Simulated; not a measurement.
**KHf3O: from a guess to a relaxed structure**

Where does this trial cell of KHf3O go when cell and atoms are let free?

Computed with an electronic-structure code (DFT PBE, scalar-relativistic, plane waves, PAW, unless a step's input says otherwise).

1 further run of the same task is left out (it didn't finish).

### Step 1. Starting point

Symmetry: P4/mmm, No. 123, tetragonal system. Conventional cell: a = 4.859 Å, b = 4.859 Å, c = 4.271 Å, α = 90.00°, β = 90.00°, γ = 90.00°. K (site symmetry 4/mmm) has 2 O at 2.14 Å as nearest neighbours. Around Hf (site symmetry mmm) lie 2 Hf at 2.43 Å and 2 O at 2.43 Å. Around Hf (site symmetry 4/mmm) lie 4 Hf at 2.43 Å. O (site symmetry 4/mmm) is surrounded by 2 K at 2.14 Å and 4 Hf at 2.43 Å.

Coordinates:

```cif
data_structure
_symmetry_space_group_name_H-M 'P 1'
_symmetry_Int_Tables_number 1
_cell_length_a 4.8585
_cell_length_b 4.8585
_cell_length_c 4.2707
_cell_angle_alpha 90.000
_cell_angle_beta 90.000
_cell_angle_gamma 90.000
_cell_volume 100.81
loop_
_atom_site_label
_atom_site_type_symbol
_atom_site_fract_x
_atom_site_fract_y
_atom_site_fract_z
_atom_site_occupancy
K1 K 0.50000 0.50000 0.50000 1
Hf1 Hf 0.00000 0.50000 0.00000 1
Hf2 Hf 0.50000 0.00000 0.00000 1
Hf3 Hf 0.00000 0.00000 0.00000 1
O1 O 0.50000 0.50000 0.00000 1
```

The cell is invented: random cell by space group and Wyckoff sites (P4/mmm, No. 123). Its size is a rough estimate.

### Step 2. Probe: one point on a coarse mesh

Input file input.yaml:

```yaml
crystal:
  lattice:
    - [4.85851581, 0.0, 0.0]
    - [0.0, 4.85851581, 0.0]
    - [0.0, 0.0, 4.27072939]
  atoms:
    - { symbol: K, position: [0.5, 0.5, 0.5] }
    - { symbol: Hf, position: [0.0, 0.5, 0.0] }
    - { symbol: Hf, position: [0.5, 0.0, 0.0] }
    - { symbol: Hf, position: [0.0, 0.0, 0.0] }
    - { symbol: O, position: [0.5, 0.5, 0.0] }
basis:
  ecutwfc: 420
kpoints:
  mp_grid: { grid: [4, 4, 4] }
hamiltonian:
  xc: pbe
scf:
  occupations: { method: gaussian, width: 0.1 }
  lower_state_search: "off"
output:
  forces: true
  stress: true
  eigenvalues: true
```

The run is started by

```console
$ dft run input.yaml --threads 1 --pin off --max-ram 2560MiB --backend cpu --events-out ev --progress --plain --runs-dir out
```

The log of the run, shortened:

```text
[...]
SCF converged after 9 iterations
Free energy (F): -49262.031963 eV
[...]
E sigma→0 (E₀):  -49262.027946 eV
Entropy (-TS):   -0.008034 eV (-1.607 meV/atom)
Fermi energy:    15.111347 eV
[...]
--- Forces (eV/Å), atoms counted from 1 ---
  atom   1  K      0.00000000    -0.00000000     0.00000000
  atom   2  Hf     0.00000000     0.00000000     0.00000000
  atom   3  Hf     0.00000000     0.00000000     0.00000000
  atom   4  Hf     0.00000000     0.00000000     0.00000000
  atom   5  O      0.00000000    -0.00000000     0.00000000
[...]
--- Stress (GPa, compression-positive) ---
       20.996978       0.000000       0.000000
        0.000000      20.996978       0.000000
        0.000000       0.000000      22.820568
  P = ⅓ Tr σ = 21.6048 GPa (216.048 kbar)
--- Band table (eV; the first three rows and the last of 18) ---
[...]
```

Run time: 6.7 s. Hardware: 1 thread of Arm Neoverse V2, shared host; peak memory 0.4 GiB.

The probe gives pressure 21.6 GPa, largest force 0.00 eV/Å, gap on this mesh none (metal). A guess like this is first relaxed loosely on the coarse mesh.

(Part 1 of 3 ends here.)
